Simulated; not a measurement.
# Co2Cl: one candidate structure, part 3 of 3

Aim: relax Co2Cl from this start, anti-beta-cristobalite type (Fd-3m, No. 227), and see where it ends.

DFT r2SCAN, scalar-relativistic, plane waves, PAW. Earlier steps stand in the parts before.

## (4) The relaxation

input.yaml

```yaml
crystal:
  lattice:
    - [0.0, 4.8201404873, 4.8201404873]
    - [4.8201404873, 0.0, 4.8201404873]
    - [4.8201404873, 4.8201404873, 0.0]
  atoms:
    - { symbol: Co, position: [0.125, 0.125, 0.125], spin: 1.65 }
    - { symbol: Co, position: [0.625, 0.125, 0.125], spin: 1.65 }
    - { symbol: Co, position: [0.125, 0.125, 0.625], spin: 1.65 }
    - { symbol: Co, position: [0.125, 0.625, 0.125], spin: 1.65 }
    - { symbol: Cl, position: [0.0, 0.0, 0.0] }
    - { symbol: Cl, position: [0.25, 0.25, 0.25] }
basis:
  ecutwfc: 500
kpoints:
  mp_grid: { grid: [6, 6, 6] }
hamiltonian:
  xc: r2scan
scf:
  occupations: { method: gaussian, width: 0.01 }
output:
  forces: true
  stress: true
  eigenvalues: true
  populations: true
magnetization:
  spin_polarized: true
relax:
  adjacent_minimum: "off"
  f_tol: 0.01
  max_steps: 80
  cell: { stress_tol: 0.05 }
```

Launch:

```console
$ dft run input.yaml --threads 1 --pin off --max-ram 2560MiB --backend cpu --events-out ev --progress --plain --runs-dir out
```

Log:

```text
Warning: RAYON_NUM_THREADS=1 ignored (pool sized by the plan → 1); use --threads N
Engine: dft, x86_64-unknown-linux-gnu
Pseudopotentials: kind: paw
Pseudopotential: Co, paw, valence charge 17, recommended cutoff 500 eV (meta_gga), Co.paw
Pseudopotential: Cl, paw, valence charge 7, recommended cutoff 500 eV (meta_gga), Cl.paw
Functional definition: r2SCAN
  parameter k0 = 0.174
  parameter k1 = 0.065
  parameter a1 = 4.9479
  exchange = r2scan_x(k0 = k0, k1 = k1, a1 = a1)
  correlation = r2scan_c
Crystal: 6 atoms, lattice volume = 223.980 Å³
Basis set: ecut = 500 eV, 5769 PW (Γ), exchange–correlation on 200×200×200 points (64 copies of the dense FFT grid, shifted against one another)
Bands: 54, of which v1, the nominal top of the filled ones, is band 41 counted from 1 (40 counted from 0)
Symmetry: 48 space group operations
Space group: Fd-3m (ITA 227), of the structure as read, at distance tolerance 6.1e-5 Å
Magnetic group: BNS 227.128 (UNI 1630), of the structure as read, at distance tolerance 6.1e-5 Å
k-points: 16 of 216
Non-local potential: Co, projectors of the file, l = 0: 3, l = 1: 2, l = 2: 3, l = 3: 1
Non-local potential: Cl, projectors of the file, l = 0: 2, l = 1: 2, l = 2: 2
PAW form: soft (Blöchl's): semilocal exchange-correlation on the pseudo side does not see the compensation charge
PAW frozen core: Co, regenerated for the run's functional (the file was generated under x = pbe(κ = 0.804, μ = 0.2195149727645171), c = pbe(β = 0.06672455060314922))
PAW frozen core: Cl, regenerated for the run's functional (the file was generated under x = pbe(κ = 0.804, μ = 0.2195149727645171), c = pbe(β = 0.06672455060314922))
PAW one-centre angular grid: Co, 590 points (default); XC on 160 Gauss nodes
PAW one-centre angular grid: Cl, 302 points (default); XC on 160 Gauss nodes
Initial density: superposition of atomic densities (chi_scale 0.1, normalization cell, long waves kept (reshape's long-wave potential 0.04 eV rms))
Starting moments: Σ|m| = 6.6 μB on 4 of 6 sites
Initial wavefunctions: pseudopotential atomic-orbital guess
Functional: x = r2scan, c = r2scan; τ floored in thin density (d = 2e-4 eV/Å³)
SCF iter   1: F=—  HF=-22676.758327 eV  |F-HF|=—  |Δ(HF+E_count)|=         —  Δρ=8.14e-2 (↑8.14e-2 ↓6.77e-2)  dr2=4.10e1  dr2_τ=8.92e-2  dr2_m=2.78e-1  M=6.000 μB ∫|m|=6.636 μB  β_m=1.00  ethr=3.10e-3  ⟨swp⟩=6.9  Hψ=7209  notcnv=0
Mixer restart at iter 1: flushing history
preconditioner: auto → none  [metal: Δε(μ)=0.001 eV  Ē_g=7.085 eV  σ=0.010 eV  W_gap=0.06  n_scr=58 (ndim 8)  ℏωp=17.5 eV  f_vac=0.406  D(μ)=57.12/eV (n_scr^D=1242)  sad-step TF]
SCF iter   2: F=—  HF=-22681.821125 eV  |F-HF|=—  |Δ(HF+E_count)|=    5.06e0  Δρ=2.70e-2 (↑2.52e-2 ↓2.70e-2)  dr2=6.86e0  dr2_τ=1.15e-1  dr2_m=8.28e-2  M=6.000 μB ∫|m|=6.888 μB  β_m=1.00  ethr=3.10e-3  ⟨swp⟩=3.0  Hψ=3938  notcnv=0  defer=150  κ⁻¹=1.0e0(r=1)
SCF iter   3: F=—  HF=-22684.000069 eV  |F-HF|=—  |Δ(HF+E_count)|=    2.18e0  Δρ=1.53e-2 (↑1.27e-2 ↓1.53e-2)  dr2=1.12e0  dr2_τ=2.23e-2  dr2_m=9.46e-3  M=6.000 μB ∫|m|=6.927 μB  β_m=1.00  ethr=3.10e-3  ⟨swp⟩=3.0  Hψ=3205  notcnv=0  defer=138  κ⁻¹=5.5e-2(r=2)
SCF iter   4: F=—  HF=-22684.890861 eV  |F-HF|=—  |Δ(HF+E_count)|=   8.91e-1  Δρ=9.38e-3 (↑9.38e-3 ↓8.59e-3)  dr2=2.61e-1  dr2_τ=8.02e-3  dr2_m=1.69e-3  M=6.000 μB ∫|m|=6.922 μB  β_m=1.00  ethr=1.37e-3  ⟨swp⟩=2.7  Hψ=2911  notcnv=0  defer=127  κ⁻¹=5.5e-3(r=3)
SCF iter   5: F=—  HF=-22685.359064 eV  |F-HF|=—  |Δ(HF+E_count)|=         —  Δρ=3.31e-3 (↑2.64e-3 ↓3.31e-3)  dr2=2.20e-2  dr2_τ=4.31e-4  dr2_m=4.84e-4  M=6.000 μB ∫|m|=6.907 μB  β_m=1.00  ethr=3.18e-4  ⟨swp⟩=3.0  Hψ=3337  notcnv=0  defer=127
Mixer restart at iter 5: flushing history
SCF iter   6: F=—  HF=-22685.387126 eV  |F-HF|=—  |Δ(HF+E_count)|=   2.81e-2  Δρ=2.14e-3 (↑2.05e-3 ↓2.14e-3)  dr2=9.80e-3  dr2_τ=3.58e-4  dr2_m=1.27e-4  M=6.000 μB ∫|m|=6.903 μB  β_m=1.00  ethr=2.68e-5  ⟨swp⟩=2.0  Hψ=2332  notcnv=0  defer=131  κ⁻¹=1.0e0(r=1)
SCF iter   7: F=—  HF=-22685.420782 eV  |F-HF|=—  |Δ(HF+E_count)|=   3.37e-2  Δρ=1.04e-3 (↑1.04e-3 ↓9.80e-4)  dr2=2.55e-3  dr2_τ=4.33e-5  dr2_m=7.27e-5  M=6.000 μB ∫|m|=6.886 μB  β_m=1.00  ethr=1.19e-5  ⟨swp⟩=2.5  Hψ=3468  notcnv=0  defer=131  κ⁻¹=8.4e-2(r=2)
SCF iter   8: F=—  HF=-22685.428626 eV  |F-HF|=—  |Δ(HF+E_count)|=   7.84e-3  Δρ=4.74e-4 (↑3.35e-4 ↓4.74e-4)  dr2=3.50e-4  dr2_τ=8.94e-6  dr2_m=2.87e-5  M=6.000 μB ∫|m|=6.866 μB  β_m=1.00  ethr=3.11e-6  ⟨swp⟩=2.5  Hψ=3384  notcnv=0  defer=131  κ⁻¹=5.6e-2(r=3)
SCF iter   9: F=—  HF=-22685.429211 eV  |F-HF|=—  |Δ(HF+E_count)|=   5.85e-4  Δρ=3.25e-4 (↑2.49e-4 ↓3.25e-4)  dr2=1.55e-4  dr2_τ=3.55e-6  dr2_m=1.06e-5  M=6.000 μB ∫|m|=6.859 μB  β_m=1.00  ethr=4.27e-7  ⟨swp⟩=2.0  Hψ=2725  notcnv=0  defer=131  κ⁻¹=4.6e-3(r=4)
SCF iter  10: F=—  HF=-22685.429854 eV  |F-HF|=—  |Δ(HF+E_count)|=   6.43e-4  Δρ=2.69e-4 (↑1.76e-4 ↓2.69e-4)  dr2=1.50e-4  dr2_τ=1.81e-6  dr2_m=5.26e-6  M=6.000 μB ∫|m|=6.847 μB  β_m=1.00  ethr=1.89e-7  ⟨swp⟩=2.0  Hψ=3237  notcnv=0  defer=131  κ⁻¹=1.9e-3(r=5)
SCF iter  11: F=—  HF=-22685.430122 eV  |F-HF|=—  |Δ(HF+E_count)|=   2.68e-4  Δρ=1.13e-4 (↑7.14e-5 ↓1.13e-4)  dr2=3.94e-5  dr2_τ=3.17e-7  dr2_m=1.13e-6  M=6.000 μB ∫|m|=6.840 μB  β_m=1.00  ethr=1.83e-7  ⟨swp⟩=2.0  Hψ=3249  notcnv=0  defer=131  κ⁻¹=3.5e-4(r=6)
SCF iter  12: F=—  HF=-22685.430137 eV  |F-HF|=—  |Δ(HF+E_count)|=   1.51e-5  Δρ=4.51e-5 (↑4.47e-5 ↓4.51e-5)  dr2=9.07e-6  dr2_τ=1.14e-7  dr2_m=1.20e-8  M=6.000 μB ∫|m|=6.838 μB  β_m=1.00  ethr=4.81e-8  ⟨swp⟩=2.0  Hψ=2200  notcnv=0  defer=131  κ⁻¹=6.9e-5(r=7)
SCF iter  13: F=—  HF=-22685.430140 eV  |F-HF|=—  |Δ(HF+E_count)|=   2.89e-6  Δρ=1.70e-5 (↑1.65e-5 ↓1.70e-5)  dr2=1.33e-6  dr2_τ=9.33e-9  dr2_m=8.55e-9  M=6.000 μB ∫|m|=6.839 μB  β_m=1.00  ethr=1.11e-8  ⟨swp⟩=2.0  Hψ=2529  notcnv=0  defer=131  κ⁻¹=1.4e-5(r=8)
SCF iter  14: F=—  HF=-22685.430140 eV  |F-HF|=—  |Δ(HF+E_count)|=   8.03e-7  Δρ=1.29e-5 (↑1.29e-5 ↓1.23e-5)  dr2=8.95e-7  dr2_τ=3.59e-9  dr2_m=1.47e-9  M=6.000 μB ∫|m|=6.839 μB  β_m=1.00  ethr=1.62e-9  ⟨swp⟩=2.0  Hψ=2089  notcnv=0  defer=131  κ⁻¹=3.3e-6(r=8)
SCF iter  15: F=—  HF=-22685.430140 eV  |F-HF|=—  |Δ(HF+E_count)|=   5.67e-8  Δρ=3.48e-6 (↑3.48e-6 ↓3.14e-6)  dr2=5.69e-8  dr2_τ=1.65e-10  dr2_m=1.01e-9  M=6.000 μB ∫|m|=6.839 μB  β_m=1.00  ethr=1.09e-9  ⟨swp⟩=1.6  Hψ=2098  notcnv=0  defer=131  κ⁻¹=1.8e-6(r=8)
SCF iter  16: F=-22685.430140 eV  HF=-22685.430140 eV  |F-HF|=3.00e-9  |Δ(HF+E_count)|=  1.38e-10  Δρ=9.06e-7 (↑8.58e-7 ↓9.06e-7)  dr2=2.02e-9  dr2_τ=2.49e-11  dr2_m=2.18e-10  M=6.000 μB ∫|m|=6.839 μB  ethr=6.94e-11  ⟨swp⟩=9.8  Hψ=7363  notcnv=0
SCF 1 converged in 16 iterations: F = -22685.430140 eV  dr2 = 2.02e-9
relax step   1: F+E_penalty+E_count = -22685.43014048 eV  Δ(F+E_penalty+E_count) = +0.000e0 eV  max|allowed force component| = 1.272e-17 eV/Å  Δτ_max = 0.0000 Å  P = +0.054 GPa  Ω = 223.980 Å³  (16 SCF iters, dr2 threshold 1.00e-7 eV, accepted)
[... 17 lines left out ...]
relax step   2: F+E_penalty+E_count = -22685.43011974 eV  Δ(F+E_penalty+E_count) = +2.074e-5 eV  max|allowed force component| = 3.431e-17 eV/Å  Δτ_max = 0.0000 Å  P = +0.026 GPa  Ω = 224.173 Å³  energy of the carried Pulay correction = -6.939e-5 eV  (10 SCF iters, dr2 threshold 7.35e-9 eV, accepted)
[... 17 lines left out ...]
relax step   3: F+E_penalty+E_count = -22685.43023416 eV  Δ(F+E_penalty+E_count) = -1.144e-4 eV  max|allowed force component| = 3.084e-17 eV/Å  Δτ_max = 0.0000 Å  P = +0.027 GPa  Ω = 224.173 Å³  stress off target by 2.68e-2 GPa  SCF on the basis re-selected at this cell (its energy is not comparable with the rows above)  (12 SCF iters)
basis re-selected at this cell: Δ(F+E_penalty+E_count) = -1.144e-4 eV, ΔP = +0.000 GPa vs the last step (what re-selecting the basis moved, of the pressure what is left beyond the Pulay correction that the steps carried, after the strain that the cell walked since its last selection, with what the two solves' SCF thresholds leave and, on support functions, any second-order correction that the steps lacked; it is no measure of the basis error at this ecutwfc). This SCF's stress stands 2.68e-2 GPa from its target on what of the cell is left free (relax.cell.stress_tol is 5.00e-2 GPa) and its largest allowed force component is 3.08e-17 eV/Å (relax.f_tol is 1.00e-2 eV/Å): within both
SCF converged after 12 iterations
Stability not checked: this state was not tested for a lower state beside it, because the mixer in use, unlike msr1, does not test its closes by its own steps (another_mixer; see scf.mixing.algorithm and scf.lower_state_search)
Magnetization: 6.0000 μB (44.0000 up, 38.0000 down)
Absolute magnetization: 6.8379 μB (∫|ρ↑−ρ↓|, with the PAW one-centre terms)
Spin contamination: 0.1703 ħ² per cell (⟨S²⟩ above its minimum at these occupations)
Per-site moments (μB) at R_I (Å): [(1.494981916838271, 0.8612099619666629), (1.4949819168382712, 0.8612099619666624), (1.4949819168382714, 0.8612099619666624), (1.494981916838272, 0.8612099619666624), (-9.543011047011305e-5, 0.8612099619666624), (-9.543011047051799e-5, 0.8612099619666629)]
Free energy (F): -22685.430234 eV
Harris-Foulkes:  -22685.430234 eV  (|F-HF|=1.09e-11)
Internal energy: -22685.429614 eV  (E = F + TS)
E sigma→0 (E₀):  -22685.429924 eV
Entropy (-TS):   -0.000620 eV (-0.103 meV/atom)
Fermi energy:    2.973175 eV
--- Per-component energies (eV) ---
  E_band       = -2236.213649
  E_kinetic    = 2133.217745
  E_local      = -23330.290615  (includes V_loc(G=0)·N_el)
  E_nonlocal   = 1953.795239
  E_hartree    = 10100.154986
  E_xc         = -819.556514
  E_vxc        = -1162.067160  (∫ρ·V_xc dr)
  E_paw        = -7476.989832  (= ΣΔE_a)
  E_vpaw       = -2102.939688  (= ΣTr[D̂ρ^β])
  E_aug_tail   = 0.000207  (compensation charges beyond the density's cutoff)
  E_vtau       = 71.761223  (kinetic-family band-sum trace: ∫τ·v_τ [+ j·A + Jᵃ·Aᵃ] dr)
  E_ewald      = -5244.307191
  E_core_change = -1.453638  (= ΣΔE_core)
  E_smearing   = -0.000620  (= −TS)
  E_closure    = -0.000000  (closes the sum)
  Σ components = -22685.430234   (vs F -22685.430234, Δ=0.00e0)
--- Forces (eV/Å), atoms counted from 1 ---
  atom   1  Co     0.00000000     0.00000000    -0.00000000
  atom   2  Co    -0.00000000     0.00000000     0.00000000
  atom   3  Co    -0.00000000     0.00000000    -0.00000000
  atom   4  Co    -0.00000000     0.00000000     0.00000000
  atom   5  Cl     0.00000000    -0.00000000    -0.00000000
  atom   6  Cl    -0.00000000     0.00000000     0.00000000
  max |Σ_I F_I| component: 6.94e-18 eV/Å
--- Stress (GPa, compression-positive) ---
        0.026826       0.000000       0.000000
        0.000000       0.026826       0.000000
        0.000000       0.000000       0.026826
  P = ⅓ Tr σ = 0.0268 GPa (0.268 kbar)
--- Band table (eV; the first three rows and the last of 32) ---
  k-point 0 ↑: bands = ["-96.5006", "-96.5001", "-96.5001", "-96.5001", "-58.5876", "-58.5764", "-58.5764", "-58.5764", "-58.3389", "-58.3389", "-58.3386", "-58.3386", "-58.3386", "-58.3366", "-58.3366", "-58.3366", "-17.7194", "-17.1438", "-6.4844", "-6.4844", "-6.4844", "-4.9067", "-4.9067", "-4.9067", "-0.7008", "-0.7008", "-0.2331", "-0.2331", "-0.2331", "0.1265", "0.2128", "0.2128", "0.2128", "0.5623", "0.5623", "0.5623", "1.0401", "1.0401", "1.0596", "1.0596", "1.0596", "1.7371", "1.7371", "1.7371", "3.5782", "5.0891", "5.0891", "5.9962", "5.9962", "5.9962", "6.9298", "6.9298", "6.9298", "8.9318"]
[... 3 lines left out ...]
--- Relaxed structure (2 steps of the walk, 2 accepted, 1 SCFs on fresh bases) ---
  F+E_penalty+E_count = -22685.43023416 eV   max|allowed force component| = 3.084e-17 eV/Å   (the final SCF, on the basis selected at the relaxed cell)
  cell:  # Å, volume = 224.1730 Å³
    - [1.2738430082238976e-35, 4.82152536601445, 4.82152536601445]
    - [4.82152536601445, -1.9107645123358462e-35, 4.82152536601445]
    - [4.82152536601445, 4.82152536601445, -6.369215041119485e-36]
  atoms:
    - { symbol: Co, position: [0.125, 0.125, 0.125] }
    - { symbol: Co, position: [0.6250000000000001, 0.125, 0.12499999999999994] }
    - { symbol: Co, position: [0.125, 0.125, 0.6250000000000001] }
    - { symbol: Co, position: [0.125, 0.6250000000000001, 0.12499999999999994] }
    - { symbol: Cl, position: [-7.751858518768566e-36, 1.2468873098421921e-35, 5.53208695187287e-36] }
    - { symbol: Cl, position: [0.25, 0.25, 0.25] }
--- Löwdin populations: 6 sites ---
  site symbol       q [e]    m [muB]
     0     Co     16.7223     1.5566
     1     Co     16.7223     1.5566
     2     Co     16.7223     1.5566
     3     Co     16.7223     1.5566
     4     Cl      7.0981     0.0388
     5     Cl      7.0981     0.0388
  spilling = 0.011155 (of n_electrons = 82.000000)
```

It took 3.1 min on 1 thread of Intel Xeon Platinum 8488C (Sapphire Rapids), shared host; peak memory 1.3 GiB.

The steps of the relaxation:

```csv
step,E - E(step 1) (eV/cell),largest force component (eV/Å),pressure (GPa),volume (Å³)
1,0.0000,0.0000,0.05,223.98
2,0.0000,0.0000,0.03,224.17
3,-0.0001,0.0000,0.03,224.17
```

Step 1 is the start. Step 3 repeats the geometry before it on a plane-wave basis chosen anew for that cell, so its energy need not be comparable with the rows above.

Lengths and angles in the start's conventional setting:

|  | before | after | change |
| --- | --- | --- | --- |
| a (Å) | 9.640 | 9.643 | 0.0 % |
| b (Å) | 9.640 | 9.643 | 0.0 % |
| c (Å) | 9.640 | 9.643 | 0.0 % |
| volume (Å³/atom) | 37.33 | 37.36 | +0.1 % |
| shortest distance (Å) | 2.087 | 2.088 | 0.0 % |
| space group (0.01 Å) | Fd-3m | Fd-3m | same |

The run keeps the 48 symmetry operations of the start, so it could not have lowered the symmetry.

Site by site:

```
atom  moment in the atom's sphere (μB)  Löwdin electrons
 Co1                              1.49             16.72
 Co2                              1.49             16.72
 Co3                              1.49             16.72
 Co4                              1.49             16.72
 Cl5                              0.00              7.10
 Cl6                              0.00              7.10
```

The Löwdin counts miss 0.91 of the 82 electrons, which the atomic orbitals do not span, so they are no charges.

## (5) Relaxation repeated

input.yaml

```yaml
crystal:
  lattice:
    - [0.0, 4.821525366, 4.821525366]
    - [4.821525366, 0.0, 4.821525366]
    - [4.821525366, 4.821525366, 0.0]
  atoms:
    - { symbol: Co, position: [0.125, 0.125, 0.125], spin: 1.64 }
    - { symbol: Co, position: [0.625, 0.125, 0.125], spin: 1.64 }
    - { symbol: Co, position: [0.125, 0.125, 0.625], spin: 1.64 }
    - { symbol: Co, position: [0.125, 0.625, 0.125], spin: 1.64 }
    - { symbol: Cl, position: [0.0, 0.0, 0.0] }
    - { symbol: Cl, position: [0.25, 0.25, 0.25] }
basis:
  ecutwfc: 500
kpoints:
  mp_grid: { grid: [8, 8, 8] }
hamiltonian:
  xc: r2scan
scf:
  occupations: { method: gaussian, width: 0.1 }
output:
  forces: true
  stress: true
  eigenvalues: true
  populations: true
magnetization:
  spin_polarized: true
relax:
  adjacent_minimum: "off"
  f_tol: 0.01
  max_steps: 80
  cell: { stress_tol: 0.05 }
```

Launch:

```console
$ dft run input.yaml --threads 1 --pin off --max-ram 2560MiB --backend cpu --events-out ev --progress --plain --runs-dir out
```

Log, shortened:

```text
Warning: RAYON_NUM_THREADS=1 ignored (pool sized by the plan → 1); use --threads N
[...]
Pseudopotentials: kind: paw
Pseudopotential: Co, paw, valence charge 17, recommended cutoff 500 eV (meta_gga), Co.paw
Pseudopotential: Cl, paw, valence charge 7, recommended cutoff 500 eV (meta_gga), Cl.paw
Functional definition: r2SCAN
[...]
Crystal: 6 atoms, lattice volume = 224.173 Å³
[...]
    - { symbol: Co, position: [0.125, 0.125, 0.625] }
    - { symbol: Co, position: [0.125, 0.625, 0.125] }
    - { symbol: Cl, position: [0.0, 0.0, 0.0] }
    - { symbol: Cl, position: [0.25, 0.25, 0.25] }
--- Löwdin populations: 6 sites ---
  site symbol       q [e]    m [muB]
     0     Co     16.7207     1.5587
     1     Co     16.7207     1.5587
     2     Co     16.7207     1.5587
     3     Co     16.7207     1.5587
     4     Cl      7.0981     0.0387
     5     Cl      7.0981     0.0387
  spilling = 0.011230 (of n_electrons = 82.000000)
```

Wall time 3.9 min (1 thread of Intel Xeon Platinum 8488C (Sapphire Rapids), shared host); peak memory 1.4 GiB.

The steps of the relaxation:

```csv
step,energy from step 1 (eV/cell),largest force component (eV/Å),pressure (GPa),volume (Å³)
1,0.0000,0.0000,0.02,224.17
2,0.0000,0.0000,0.02,224.17
```

Step 1 is the start. Step 2 repeats the geometry before it on a plane-wave basis chosen anew for that cell, so its energy need not be comparable with the rows above.

Lengths and angles in the start's conventional setting:

|  | before | after | change |
| --- | --- | --- | --- |
| a (Å) | 9.643 | 9.643 | 0.0 % |
| b (Å) | 9.643 | 9.643 | 0.0 % |
| c (Å) | 9.643 | 9.643 | 0.0 % |
| volume (Å³/atom) | 37.36 | 37.36 | 0.0 % |
| shortest distance (Å) | 2.088 | 2.088 | 0.0 % |
| space group (0.01 Å) | Fd-3m | Fd-3m | same |

The run keeps the 48 symmetry operations of the start, so it could not have lowered the symmetry.

Per atom:

```
atom  moment in the atom's sphere (μB)  Löwdin electrons
 Co1                              1.50             16.72
 Co2                              1.50             16.72
 Co3                              1.50             16.72
 Co4                              1.50             16.72
 Cl5                              0.00              7.10
 Cl6                              0.00              7.10
```

The Löwdin counts miss 0.92 of the 82 electrons, which the atomic orbitals do not span, so they are no charges.

## (6) Results

What follows sums up all 3 parts. Changes of volume or cell count from the first structure of part 1.

Formation energies count from the elements, computed with the same settings in runs not shown here.

| quantity | value |
| --- | --- |
| cell (conventional) | a = 9.643 Å, b = 9.643 Å, c = 9.643 Å, α = 90.00°, β = 90.00°, γ = 90.00° |
| space group | Fd-3m (No. 227) |
| volume | 37.36 Å³/atom |
| gap on the mesh | none (metal) |
| formation energy from the elements | +1.285 eV/atom |
| largest moment | 1.50 μB |

What this shows: The space group stayed Fd-3m, and from the first guess the volume went from 20.64 to 37.36 Å³/atom. The formation energy of +1.29 eV/atom is positive, so the elements lie lower than this structure; another structure of the compound can lie lower. Other magnetic orders or occupations could lie lower; they were not searched in full.
